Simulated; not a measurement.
# Sn2SeS: a trial structure relaxed, part 3 of 4

Where does this trial cell of Sn2SeS go when cell and atoms are let free, and does the end survive a random kick?

DFT PBE, scalar-relativistic, plane waves, PAW. The steps go on from the part before.

### 6 The kicked end on a coarse mesh

The end of the kicked run is made exact in the group found at a tolerance of 0.05 Å and reduced to its primitive cell.

input.yaml reads:

```yaml
crystal:
  lattice:
    - [4.4535966833, 0.0, 0.0]
    - [0.0, 4.1412270811, 0.0]
    - [-0.2470349791, 0.0, 11.7886390812]
  atoms:
    - { symbol: Sn, position: [0.8596239459, 0.25, 0.6183542492] }
    - { symbol: Sn, position: [0.4065467313, 0.75, 0.8691825943] }
    - { symbol: Sn, position: [0.5934532687, 0.25, 0.1308174057] }
    - { symbol: Sn, position: [0.1403760541, 0.75, 0.3816457508] }
    - { symbol: Se, position: [0.0217321567, 0.75, 0.1494674451] }
    - { symbol: Se, position: [0.9782678433, 0.25, 0.8505325549] }
    - { symbol: S, position: [0.5248223458, 0.25, 0.3536384412] }
    - { symbol: S, position: [0.4751776542, 0.75, 0.6463615588] }
basis:
  ecutwfc: 420
kpoints:
  mp_grid: { grid: [4, 4, 2] }
hamiltonian:
  xc: pbe
scf:
  occupations: { method: gaussian, width: 0.1 }
  lower_state_search: "off"
output:
  forces: true
  stress: true
  eigenvalues: true
```

The run is started by

```sh
> dft run input.yaml --threads 4 --pin off --max-ram 8192MiB --backend cpu --events-out ev --progress --plain --runs-dir out
```

The program printed, shortened:

```text
Warning: RAYON_NUM_THREADS=4 ignored (pool sized by the plan → 4); use --threads N
[...]
Pseudopotentials: kind: paw
Pseudopotential: Sn, paw, valence charge 14, recommended cutoff 420 eV (normal), Sn.paw
Pseudopotential: Se, paw, valence charge 16, recommended cutoff 420 eV (normal), Se.paw
Pseudopotential: S, paw, valence charge 6, recommended cutoff 420 eV (normal), S.paw
Functional definition: PBE
[...]
Crystal: 8 atoms, lattice volume = 217.422 Å³
[...]
  atom   5  Se    -0.00465458     0.00000000    -0.00356115
  atom   6  Se     0.00465458    -0.00000000     0.00356115
  atom   7  S     -0.01301431     0.00000000    -0.01465190
  atom   8  S      0.01301431    -0.00000000     0.01465190
[...]
--- Stress (GPa, compression-positive) ---
       -0.040688      -0.000000       0.248892
       -0.000000       0.013957       0.000000
        0.248892       0.000000      -0.240143
  P = ⅓ Tr σ = -0.0890 GPa (-0.890 kbar)
--- Band table (eV; the first three rows and the last of 18) ---
[...]
```

It took 3.7 s on 4 threads of Arm Neoverse V1, shared host; peak memory 0.7 GiB.

The probe gives pressure -0.1 GPa, largest force 0.02 eV/Å, gap on this mesh 0.85 eV. The coarse relaxation is skipped.

### 7 Final relaxation (after the kick)

Changes to input.yaml since step 6:

```diff
@@ -17,3 +17,3 @@
 kpoints:
-  mp_grid: { grid: [4, 4, 2] }
+  mp_grid: { grid: [6, 8, 4] }
 hamiltonian:
@@ -21,4 +21,3 @@
 scf:
-  occupations: { method: gaussian, width: 0.1 }
-  lower_state_search: "off"
+  occupations: { method: gaussian, width: 0.02 }
 output:
@@ -27 +26,6 @@
   eigenvalues: true
+relax:
+  adjacent_minimum: "off"
+  f_tol: 0.01
+  max_steps: 80
+  cell: { stress_tol: 0.05 }
```

The run is started by

```sh
> dft run input.yaml --threads 4 --pin off --max-ram 8192MiB --backend cpu --events-out ev --progress --plain --runs-dir out
```

The program printed:

```text
Warning: RAYON_NUM_THREADS=4 ignored (pool sized by the plan → 4); use --threads N
[... 10 set-up lines as earlier in the session ...]
Crystal: 8 atoms, lattice volume = 217.422 Å³
Basis set: ecut = 420 eV, 4243 PW (Γ), exchange–correlation on 60×60×160 points (8 copies of the dense FFT grid, shifted against one another)
Bands: 60, of which v1, the nominal top of the filled ones, is band 50 counted from 1 (49 counted from 0)
[... 2 set-up lines as earlier in the session ...]
k-points: 70 of 192
[... 10 set-up lines as earlier in the session ...]
SCF iter   1: F=—  HF=-36842.663606 eV  |F-HF|=—  |Δ(HF+E_count)|=         —  Δρ=1.61e-3  dr2=2.32e-2  ethr=1.77e-3  ⟨swp⟩=6.9  Hψ=16365  notcnv=0  defer=3
preconditioner: auto → Resta (q_TF=auto, 2.397 Å⁻¹)  ε∞=2.9  [insulator: Δε(μ)=0.785 eV  Ē_g=16.342 eV  σ=0.020 eV  W_gap=1.00  n_scr=56 (ndim 8)  ℏωp=22.5 eV  f_vac=0.001  D(μ)=0.00/eV (n_scr^D=0)  ε∞_Penn≈2.9]
SCF iter   2: F=—  HF=-36842.658738 eV  |F-HF|=—  |Δ(HF+E_count)|=   4.87e-3  Δρ=7.38e-4  dr2=1.64e-3  ethr=2.32e-5  ⟨swp⟩=3.7  Hψ=8260  notcnv=0  defer=261
SCF iter   3: F=—  HF=-36842.658802 eV  |F-HF|=—  |Δ(HF+E_count)|=   6.34e-5  Δρ=3.08e-4  dr2=3.31e-4  ethr=1.64e-6  ⟨swp⟩=2.8  Hψ=7486  notcnv=0  defer=261
SCF iter   4: F=—  HF=-36842.658885 eV  |F-HF|=—  |Δ(HF+E_count)|=   8.37e-5  Δρ=9.06e-5  dr2=2.11e-5  ethr=3.31e-7  ⟨swp⟩=2.0  Hψ=5323  notcnv=0  defer=261
SCF iter   5: F=—  HF=-36842.658792 eV  |F-HF|=—  |Δ(HF+E_count)|=   9.29e-5  Δρ=2.46e-5  dr2=1.49e-6  ethr=2.11e-8  ⟨swp⟩=2.0  Hψ=7439  notcnv=0  defer=261
SCF iter   6: F=—  HF=-36842.658793 eV  |F-HF|=—  |Δ(HF+E_count)|=   3.29e-7  Δρ=9.80e-6  dr2=2.30e-7  ethr=1.49e-9  ⟨swp⟩=2.0  Hψ=7439  notcnv=0  defer=261
SCF iter   7: F=-36842.658793 eV  HF=-36842.658793 eV  |F-HF|=9.31e-10  |Δ(HF+E_count)|=   1.83e-7  Δρ=2.28e-6  dr2=1.71e-8  ethr=1.00e-10  ⟨swp⟩=10.1  Hψ=17334  notcnv=0
SCF 1 converged in 7 iterations: F = -36842.658793 eV  dr2 = 1.71e-8
relax step   1: F+E_penalty+E_count = -36842.65879293 eV  Δ(F+E_penalty+E_count) = +0.000e0 eV  max|allowed force component| = 2.855e-2 eV/Å  Δτ_max = 0.0000 Å  P = -0.031 GPa  Ω = 217.422 Å³  (7 SCF iters, dr2 threshold 1.00e-7 eV, accepted)
Crystal: 8 atoms, lattice volume = 214.720 Å³
Basis set: ecut = 420 eV, 4209 PW (Γ), exchange–correlation on 60×60×160 points (8 copies of the dense FFT grid, shifted against one another)
[... 1 set-up line as earlier in the session ...]
Initial wavefunctions: those handed on with the density
iter 1 solved again at ethr=3.92e-5 eV; its pass at ethr=3.10e-3 eV (dr2=3.92e-2 eV) is discarded
SCF iter   1: F=—  HF=-36842.668579 eV  |F-HF|=—  |Δ(HF+E_count)|=         —  Δρ=4.61e-3  dr2=4.07e-2  ethr=3.92e-5  ⟨swp⟩=2.9  Hψ=21803  notcnv=0
preconditioner: auto → Resta (q_TF=auto, 2.402 Å⁻¹)  ε∞=2.9  [insulator: Δε(μ)=0.672 eV  Ē_g=16.342 eV  σ=0.020 eV  W_gap=1.00  n_scr=56 (ndim 8)  ℏωp=22.7 eV  f_vac=0.000  D(μ)=0.00/eV (n_scr^D=0)  ε∞_Penn≈2.9]
SCF iter   2: F=—  HF=-36842.662210 eV  |F-HF|=—  |Δ(HF+E_count)|=   6.37e-3  Δρ=2.32e-3  dr2=7.84e-3  ethr=3.92e-5  ⟨swp⟩=3.7  Hψ=7813  notcnv=0
SCF iter   3: F=—  HF=-36842.662091 eV  |F-HF|=—  |Δ(HF+E_count)|=   1.19e-4  Δρ=5.45e-4  dr2=6.81e-4  ethr=7.84e-6  ⟨swp⟩=2.8  Hψ=7396  notcnv=0
SCF iter   4: F=—  HF=-36842.662188 eV  |F-HF|=—  |Δ(HF+E_count)|=   9.69e-5  Δρ=1.08e-4  dr2=5.55e-5  ethr=6.81e-7  ⟨swp⟩=2.6  Hψ=7697  notcnv=0
SCF iter   5: F=—  HF=-36842.662074 eV  |F-HF|=—  |Δ(HF+E_count)|=   1.14e-4  Δρ=3.96e-5  dr2=4.28e-6  ethr=5.55e-8  ⟨swp⟩=2.0  Hψ=7700  notcnv=0
SCF iter   6: F=-36842.662076 eV  HF=-36842.662076 eV  |F-HF|=1.66e-7  |Δ(HF+E_count)|=   1.84e-6  Δρ=1.22e-5  dr2=3.76e-7  ethr=5.47e-10  ⟨swp⟩=7.5  Hψ=19673  notcnv=0
SCF 2 converged in 6 iterations: F = -36842.662076 eV  dr2 = 3.76e-7
relax step   2: F+E_penalty+E_count = -36842.66207580 eV  Δ(F+E_penalty+E_count) = -3.283e-3 eV  max|allowed force component| = 1.020e-1 eV/Å  Δτ_max = 0.1187 Å  P = -0.075 GPa  Ω = 214.720 Å³  energy of the carried Pulay correction = +4.399e-4 eV  (6 SCF iters, dr2 threshold 5.47e-7 eV, accepted)
Crystal: 8 atoms, lattice volume = 214.467 Å³
Basis set: ecut = 420 eV, 4211 PW (Γ), exchange–correlation on 60×60×160 points (8 copies of the dense FFT grid, shifted against one another)
iter 1 solved again at ethr=4.88e-5 eV; its pass at ethr=3.10e-3 eV (dr2=4.88e-2 eV) is discarded
SCF iter   1: F=—  HF=-36842.680494 eV  |F-HF|=—  |Δ(HF+E_count)|=         —  Δρ=5.91e-3  dr2=4.96e-2  ethr=4.88e-5  ⟨swp⟩=3.1  Hψ=19753  notcnv=0
preconditioner: auto → Resta (q_TF=auto, 2.403 Å⁻¹)  ε∞=2.9  [insulator: Δε(μ)=0.756 eV  Ē_g=16.373 eV  σ=0.020 eV  W_gap=1.00  n_scr=56 (ndim 8)  ℏωp=22.7 eV  f_vac=0.000  D(μ)=0.00/eV (n_scr^D=0)  ε∞_Penn≈2.9]
SCF iter   2: F=—  HF=-36842.669205 eV  |F-HF|=—  |Δ(HF+E_count)|=   1.13e-2  Δρ=2.77e-3  dr2=9.80e-3  ethr=4.88e-5  ⟨swp⟩=4.1  Hψ=8967  notcnv=0
SCF iter   3: F=—  HF=-36842.668574 eV  |F-HF|=—  |Δ(HF+E_count)|=   6.31e-4  Δρ=5.78e-4  dr2=6.35e-4  ethr=9.80e-6  ⟨swp⟩=2.5  Hψ=8173  notcnv=0
SCF iter   4: F=—  HF=-36842.668640 eV  |F-HF|=—  |Δ(HF+E_count)|=   6.64e-5  Δρ=1.20e-4  dr2=8.33e-5  ethr=6.35e-7  ⟨swp⟩=2.2  Hψ=5817  notcnv=0
SCF iter   5: F=—  HF=-36842.668637 eV  |F-HF|=—  |Δ(HF+E_count)|=   2.96e-6  Δρ=3.76e-5  dr2=7.65e-6  ethr=8.33e-8  ⟨swp⟩=2.9  Hψ=7626  notcnv=0
SCF iter   6: F=-36842.668639 eV  HF=-36842.668638 eV  |F-HF|=2.68e-7  |Δ(HF+E_count)|=   8.59e-7  Δρ=1.37e-5  dr2=4.37e-7  ethr=6.50e-10  ⟨swp⟩=5.2  Hψ=19747  notcnv=0
SCF 3 converged in 6 iterations: F = -36842.668639 eV  dr2 = 4.37e-7
relax step   3: F+E_penalty+E_count = -36842.66863853 eV  Δ(F+E_penalty+E_count) = -6.563e-3 eV  max|allowed force component| = 6.229e-2 eV/Å  Δτ_max = 0.1048 Å  P = +0.065 GPa  Ω = 214.467 Å³  energy of the carried Pulay correction = +4.814e-4 eV  (6 SCF iters, dr2 threshold 6.50e-7 eV, accepted)
[... 11 lines left out ...]
relax step   4: F+E_penalty+E_count = -36842.67244866 eV  Δ(F+E_penalty+E_count) = -3.810e-3 eV  max|allowed force component| = 3.740e-2 eV/Å  Δτ_max = 0.0426 Å  P = -0.004 GPa  Ω = 215.337 Å³  energy of the carried Pulay correction = +3.389e-4 eV  (6 SCF iters, dr2 threshold 2.44e-7 eV, accepted)
[... 11 lines left out ...]
relax step   5: F+E_penalty+E_count = -36842.67400089 eV  Δ(F+E_penalty+E_count) = -1.552e-3 eV  max|allowed force component| = 3.042e-2 eV/Å  Δτ_max = 0.0273 Å  P = -0.158 GPa  Ω = 216.809 Å³  energy of the carried Pulay correction = +9.940e-5 eV  (6 SCF iters, dr2 threshold 8.74e-8 eV, accepted)
[... 12 lines left out ...]
relax step   6: F+E_penalty+E_count = -36842.67522603 eV  Δ(F+E_penalty+E_count) = -1.225e-3 eV  max|allowed force component| = 1.934e-2 eV/Å  Δτ_max = 0.0246 Å  P = +0.040 GPa  Ω = 216.255 Å³  energy of the carried Pulay correction = +1.893e-4 eV  (6 SCF iters, dr2 threshold 2.55e-7 eV, accepted)
[... 11 lines left out ...]
relax step   7: F+E_penalty+E_count = -36842.67522047 eV  Δ(F+E_penalty+E_count) = +5.555e-6 eV  max|allowed force component| = 2.903e-2 eV/Å  Δτ_max = 0.0073 Å  P = -0.017 GPa  Ω = 216.392 Å³  energy of the carried Pulay correction = +1.671e-4 eV  (6 SCF iters, dr2 threshold 2.34e-8 eV, accepted)
[... 11 lines left out ...]
relax step   8: F+E_penalty+E_count = -36842.67542446 eV  Δ(F+E_penalty+E_count) = -2.040e-4 eV  max|allowed force component| = 2.436e-3 eV/Å  Δτ_max = 0.0041 Å  P = +0.003 GPa  Ω = 216.389 Å³  energy of the carried Pulay correction = +1.676e-4 eV  (6 SCF iters, dr2 threshold 5.27e-8 eV, accepted)
Basis set: ecut = 420 eV, 4229 PW (Γ), exchange–correlation on 64×60×160 points (8 copies of the dense FFT grid, shifted against one another)
[... 1 set-up line as earlier in the session ...]
iter 1 solved again at ethr=3.91e-7 eV; its pass at ethr=3.10e-3 eV (dr2=3.91e-4 eV) is discarded
SCF iter   1: F=—  HF=-36842.673748 eV  |F-HF|=—  |Δ(HF+E_count)|=         —  Δρ=2.34e-4  dr2=2.70e-6  ethr=3.91e-7  ⟨swp⟩=3.1  Hψ=26406  notcnv=0
preconditioner: auto → Resta (q_TF=auto, 2.399 Å⁻¹)  ε∞=2.9  [insulator: Δε(μ)=0.734 eV  Ē_g=16.348 eV  σ=0.020 eV  W_gap=1.00  n_scr=56 (ndim 8)  ℏωp=22.6 eV  f_vac=0.000  D(μ)=0.00/eV (n_scr^D=0)  ε∞_Penn≈2.9]
SCF iter   2: F=—  HF=-36842.674870 eV  |F-HF|=—  |Δ(HF+E_count)|=   1.12e-3  Δρ=1.18e-4  dr2=6.82e-7  ethr=2.70e-9  ⟨swp⟩=2.1  Hψ=6920  notcnv=0
SCF iter   3: F=—  HF=-36842.675329 eV  |F-HF|=—  |Δ(HF+E_count)|=   4.59e-4  Δρ=2.56e-6  dr2=6.77e-9  ethr=6.82e-10  ⟨swp⟩=2.0  Hψ=5367  notcnv=0
SCF iter   4: F=—  HF=-36842.675329 eV  |F-HF|=—  |Δ(HF+E_count)|=   1.57e-7  Δρ=4.65e-7  dr2=3.71e-10  ethr=6.77e-12  ⟨swp⟩=2.0  Hψ=7700  notcnv=0
iter 5 did not close the SCF: its close was put off for the readings that it lacked (scf_convergence_deferred on its scf_iter line)
SCF iter   5: F=-36842.675329 eV  HF=-36842.675329 eV  |F-HF|=4.37e-11  |Δ(HF+E_count)|=  4.80e-10  Δρ=1.65e-7  dr2=4.77e-11  ethr=1.00e-12  ⟨swp⟩=2.4  Hψ=7540  notcnv=0
SCF iter   6: F=-36842.675329 eV  HF=-36842.675329 eV  |F-HF|=7.28e-12  |Δ(HF+E_count)|=  5.09e-11  Δρ=4.60e-8  dr2=6.89e-12  ethr=1.00e-12  ⟨swp⟩=3.8  Hψ=13410  notcnv=0
SCF 9 converged in 6 iterations: F = -36842.675329 eV  dr2 = 6.89e-12
relax step   9: F+E_penalty+E_count = -36842.67532937 eV  Δ(F+E_penalty+E_count) = +9.509e-5 eV  max|allowed force component| = 2.490e-3 eV/Å  Δτ_max = 0.0000 Å  P = +0.002 GPa  Ω = 216.389 Å³  stress off target by 9.59e-3 GPa  SCF on the basis re-selected at this cell (its energy is not comparable with the rows above)  (6 SCF iters)
basis re-selected at this cell: Δ(F+E_penalty+E_count) = +9.509e-5 eV, ΔP = -0.001 GPa vs the last step (what re-selecting the basis moved, of the pressure what is left beyond the Pulay correction that the steps carried, after the strain that the cell walked since its last selection, with what the two solves' SCF thresholds leave and, on support functions, any second-order correction that the steps lacked; it is no measure of the basis error at this ecutwfc). The dense FFT grid was sized anew with the basis: this SCF ran on 32×30×80 points, the steps before it on 30×30×80, so part of this shift can come from that change (see relax.cell in the input reference). This SCF's stress stands 9.59e-3 GPa from its target on what of the cell is left free (relax.cell.stress_tol is 5.00e-2 GPa) and its largest allowed force component is 2.49e-3 eV/Å (relax.f_tol is 1.00e-2 eV/Å): within both
SCF converged after 6 iterations
Free energy (F): -36842.675329 eV
Harris-Foulkes:  -36842.675329 eV  (|F-HF|=7.28e-12)
Internal energy: -36842.675329 eV  (E = F + TS)
E sigma→0 (E₀):  -36842.675329 eV
Fermi energy:    8.200785 eV
--- Per-component energies (eV) ---
  E_band       = -1221.713824
  E_kinetic    = 1188.521649
  E_local      = -9760.074249  (includes V_loc(G=0)·N_el)
  E_nonlocal   = -1265.375509
  E_hartree    = 5172.827930
  E_xc         = -1933.715163
  E_vxc        = -754.969769  (∫ρ·V_xc dr)
  E_paw        = -21557.648992  (= ΣΔE_a)
  E_vpaw       = -975.470713  (= ΣTr[D̂ρ^β])
  E_aug_tail   = -0.001177  (compensation charges beyond the density's cutoff)
  E_ewald      = -8687.209818
  E_smearing   = -0.000000  (= −TS)
  E_closure    = 0.000000  (closes the sum)
  Σ components = -36842.675329   (vs F -36842.675329, Δ=0.00e0)
--- Forces (eV/Å), atoms counted from 1 ---
  atom   1  Sn     0.00054175     0.00000000    -0.00141851
  atom   2  Sn    -0.00024673     0.00000000     0.00142392
  atom   3  Sn     0.00024673    -0.00000000    -0.00142392
  atom   4  Sn    -0.00054175    -0.00000000     0.00141851
  atom   5  Se    -0.00145439     0.00000000    -0.00248950
  atom   6  Se     0.00145439    -0.00000000     0.00248950
  atom   7  S     -0.00153880     0.00000000     0.00049038
  atom   8  S      0.00153880    -0.00000000    -0.00049038
  max |Σ_I F_I| component: 1.08e-19 eV/Å
--- Stress (GPa, compression-positive) ---
        0.001909      -0.000000      -0.000974
       -0.000000      -0.005245       0.000000
       -0.000974       0.000000       0.009468
  P = ⅓ Tr σ = 0.0020 GPa (0.020 kbar)
--- Band table (eV; the first three rows and the last of 70) ---
  k-point 0: bands = ["-39.4202", "-39.4201", "-39.4190", "-39.4190", "-39.3968", "-39.3967", "-39.3870", "-39.3869", "-39.3820", "-39.3820", "-13.4873", "-13.4822", "-13.4726", "-13.4692", "-13.4550", "-13.4517", "-13.4459", "-13.4333", "-13.4272", "-13.4208", "-13.4204", "-13.4177", "-13.4169", "-13.4031", "-13.3997", "-13.3972", "-13.3932", "-13.3681", "-13.3679", "-13.3660", "-5.6753", "-5.3934", "-4.6480", "-4.2431", "0.7604", "1.6740", "2.5035", "2.8953", "3.1700", "4.5000", "4.6003", "4.7122", "4.8683", "4.9977", "5.7411", "5.9071", "6.2307", "6.6691", "7.0552", "7.3749", "8.8334", "10.3360", "10.5888", "10.9697", "11.1744", "11.3638", "11.6461", "12.3899", "12.5953", "12.7762"]
  k-point 1: bands = ["-39.4202", "-39.4201", "-39.4190", "-39.4190", "-39.3968", "-39.3967", "-39.3870", "-39.3869", "-39.3820", "-39.3820", "-13.4872", "-13.4823", "-13.4726", "-13.4692", "-13.4548", "-13.4517", "-13.4467", "-13.4327", "-13.4273", "-13.4205", "-13.4205", "-13.4181", "-13.4168", "-13.4035", "-13.3998", "-13.3971", "-13.3926", "-13.3681", "-13.3680", "-13.3661", "-5.6442", "-5.4504", "-4.5759", "-4.2896", "0.8289", "1.4382", "2.6920", "2.8793", "3.3330", "4.2665", "4.6293", "4.8283", "4.9341", "4.9917", "5.8263", "5.8295", "6.1794", "6.2678", "7.1140", "7.3158", "9.4367", "10.2859", "10.5010", "10.9538", "11.3415", "11.4232", "11.6923", "12.0696", "12.7126", "12.8992"]
  k-point 2: bands = ["-39.4202", "-39.4201", "-39.4190", "-39.4190", "-39.3968", "-39.3967", "-39.3870", "-39.3869", "-39.3820", "-39.3820", "-13.4870", "-13.4824", "-13.4726", "-13.4692", "-13.4545", "-13.4516", "-13.4474", "-13.4322", "-13.4275", "-13.4206", "-13.4200", "-13.4186", "-13.4167", "-13.4038", "-13.3999", "-13.3970", "-13.3921", "-13.3681", "-13.3680", "-13.3663", "-5.5589", "-5.5586", "-4.4607", "-4.3820", "0.9599", "1.1915", "2.8141", "2.8432", "3.7971", "3.8078", "4.6720", "4.8616", "5.0269", "5.0590", "5.7516", "5.8601", "5.9461", "6.0889", "7.2248", "7.2341", "10.1833", "10.2194", "10.5727", "10.5733", "11.5209", "11.6693", "11.6946", "11.8500", "12.3590", "12.6641"]
  k-point 69: bands = ["-39.4202", "-39.4202", "-39.4188", "-39.4188", "-39.3967", "-39.3967", "-39.3870", "-39.3870", "-39.3820", "-39.3820", "-13.4919", "-13.4919", "-13.4653", "-13.4653", "-13.4521", "-13.4521", "-13.4399", "-13.4399", "-13.4328", "-13.4328", "-13.4116", "-13.4116", "-13.4036", "-13.4036", "-13.3983", "-13.3983", "-13.3812", "-13.3812", "-13.3619", "-13.3619", "-4.4622", "-4.4622", "-4.3898", "-4.3898", "1.0435", "1.0435", "1.2845", "1.2845", "3.4743", "3.4743", "3.5708", "3.5708", "4.1882", "4.1882", "4.4129", "4.4129", "6.1205", "6.1205", "6.5232", "6.5232", "10.4052", "10.4052", "10.4597", "10.4597", "12.0886", "12.0886", "12.3444", "12.3444", "13.8678", "13.8678"]
--- Relaxed structure (8 steps of the walk, 8 accepted, 1 SCFs on fresh bases) ---
  F+E_penalty+E_count = -36842.67532937 eV   max|allowed force component| = 2.490e-3 eV/Å   (the final SCF, on the basis selected at the relaxed cell)
  cell:  # Å, volume = 216.3889 Å³
    - [4.549451601821831, 1.3517342316670372e-17, 0.060876697820395745]
    - [1.2569253133360926e-17, 4.112412606474521, -1.720646364918811e-17]
    - [-0.09121173092207327, -4.9730630795176e-17, 11.564672230881948]
  atoms:
    - { symbol: Sn, position: [0.8568709348957307, 0.24999999999999997, 0.6134532173766699] }
    - { symbol: Sn, position: [0.3884636299574745, 0.7499999999999999, 0.8715003807693069] }
    - { symbol: Sn, position: [0.6115363700425255, 0.24999999999999997, 0.12849961923069309] }
    - { symbol: Sn, position: [0.14312906510426923, 0.7499999999999999, 0.38654678262333] }
    - { symbol: Se, position: [0.02712706963799811, 0.7499999999999999, 0.15007572375134745] }
    - { symbol: Se, position: [0.9728729303620018, 0.24999999999999997, 0.8499242762486523] }
    - { symbol: S, position: [0.5186310109800668, 0.24999999999999997, 0.3558694951226359] }
    - { symbol: S, position: [0.4813689890199331, 0.7499999999999999, 0.6441305048773638] }
```

Run time: 2.2 min. Hardware: 4 threads of Arm Neoverse V1, shared host; peak memory 1.1 GiB.

The steps of the relaxation:

```csv
step,energy from step 1 (eV/cell),largest force component (eV/Å),pressure (GPa),volume (Å³)
1,0.0000,0.0285,-0.03,217.42
2,-0.0033,0.1020,-0.08,214.72
3,-0.0098,0.0623,0.06,214.47
4,-0.0137,0.0374,0.00,215.34
5,-0.0152,0.0304,-0.16,216.81
6,-0.0164,0.0193,0.04,216.26
7,-0.0164,0.0290,-0.02,216.39
8,-0.0166,0.0024,0.00,216.39
9,-0.0165,0.0025,0.00,216.39
```

Step 1 is the start. Step 9 repeats the geometry before it on a plane-wave basis chosen anew for that cell, so its energy need not be comparable with the rows above.

|  | before | after | change |
| --- | --- | --- | --- |
| a (Å) | 4.454 | 4.550 | +2.2 % |
| b (Å) | 4.141 | 4.112 | -0.7 % |
| c (Å) | 11.791 | 11.565 | -1.9 % |
| β (°) | 91.20 | 89.69 | -1.7 % |
| volume (Å³/atom) | 27.18 | 27.05 | -0.5 % |
| shortest distance (Å) | 2.651 | 2.661 | +0.4 % |
| space group (0.01 Å) | P2_1/m | P2_1/m | same |

The run keeps the 4 symmetry operations of the start, so it could not have lowered the symmetry.

[end of part 3 of 4]
